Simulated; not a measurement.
# Cs4CI3O12: the cost of one run

Method: DFT, PBE, plane-wave PAW, default files, scalar-relativistic, as far as a step names no other.

## 1. Starting point

The structure is cubic, space group Im-3m (No. 229). Conventional cell: a = 9.324 Å, b = 9.324 Å, c = 9.324 Å, α = 90.00°, β = 90.00°, γ = 90.00°. Cs (site symmetry -3m) has 6 O at 2.33 Å as nearest neighbours. C (site symmetry m-3m) is surrounded by 12 O at 3.30 Å. Around I (site symmetry 4/mmm) lie 12 O at 3.30 Å. O (site symmetry mm2) is surrounded by 2 Cs at 2.33 Å.

Coordinates:

```
CELL_PARAMETERS angstrom
-4.66200 4.66200 4.66200
4.66200 -4.66200 4.66200
4.66200 4.66200 -4.66200
ATOMIC_POSITIONS crystal
Cs 0.00000 0.00000 0.00000
Cs 0.50000 0.50000 0.00000
Cs 0.50000 0.00000 0.50000
Cs 0.00000 0.50000 0.50000
C 0.50000 0.50000 0.50000
I 0.00000 0.00000 0.50000
I 0.00000 0.50000 0.00000
I 0.50000 0.00000 0.00000
O 0.25000 0.25000 0.00000
O 0.75000 0.75000 0.00000
O 0.75000 0.25000 0.50000
O 0.25000 0.75000 0.50000
O 0.00000 0.25000 0.25000
O 0.50000 0.75000 0.25000
O 0.50000 0.25000 0.75000
O 0.00000 0.75000 0.75000
O 0.25000 0.00000 0.25000
O 0.75000 0.50000 0.25000
O 0.75000 0.00000 0.75000
O 0.25000 0.50000 0.75000
```

Atom 5 of the input is the impurity.

## 2. First run, atoms as given

Contents of input.yaml:

```yaml
crystal:
  lattice:
    - [-4.662, 4.662, 4.662]
    - [4.662, -4.662, 4.662]
    - [4.662, 4.662, -4.662]
  atoms:
    - { symbol: Cs, position: [0.0, 0.0, 0.0] }
    - { symbol: Cs, position: [0.5, 0.5, 0.0] }
    - { symbol: Cs, position: [0.5, 0.0, 0.5] }
    - { symbol: Cs, position: [0.0, 0.5, 0.5] }
    - { symbol: C, position: [0.5, 0.5, 0.5] }
    - { symbol: I, position: [0.0, 0.0, 0.5] }
    - { symbol: I, position: [0.0, 0.5, 0.0] }
    - { symbol: I, position: [0.5, 0.0, 0.0] }
    - { symbol: O, position: [0.25, 0.25, 0.0] }
    - { symbol: O, position: [0.75, 0.75, 0.0] }
    - { symbol: O, position: [0.75, 0.25, 0.5] }
    - { symbol: O, position: [0.25, 0.75, 0.5] }
    - { symbol: O, position: [0.0, 0.25, 0.25] }
    - { symbol: O, position: [0.5, 0.75, 0.25] }
    - { symbol: O, position: [0.5, 0.25, 0.75] }
    - { symbol: O, position: [0.0, 0.75, 0.75] }
    - { symbol: O, position: [0.25, 0.0, 0.25] }
    - { symbol: O, position: [0.75, 0.5, 0.25] }
    - { symbol: O, position: [0.75, 0.0, 0.75] }
    - { symbol: O, position: [0.25, 0.5, 0.75] }
total_charge: -1
kpoints:
  mp_grid: { grid: [3, 3, 3] }
scf:
  occupations: { method: fermi_dirac, width: 0.01 }
hamiltonian:
  xc: pbe
  pseudopotentials: { kind: paw }
output:
  forces: true
  stress: true
  populations: true
  efg:
    quadrupole_moments_barn: { Cs: -0.00343, I: -0.68822, O: -0.02558 }
    contact_densities: true
```

On the command line:

```bash
> dft run input.yaml --threads 1 --pin off --max-ram 2560MiB --backend cpu --events-out ev --progress --plain --runs-dir out
```

**Question.** How long does this run take on 1 thread of Intel Xeon Platinum 8259CL at 2.50GHz (Skylake/Cascade Lake), shared host, and how much memory does it need?

About 22 s, with a peak of 0.92 GiB.
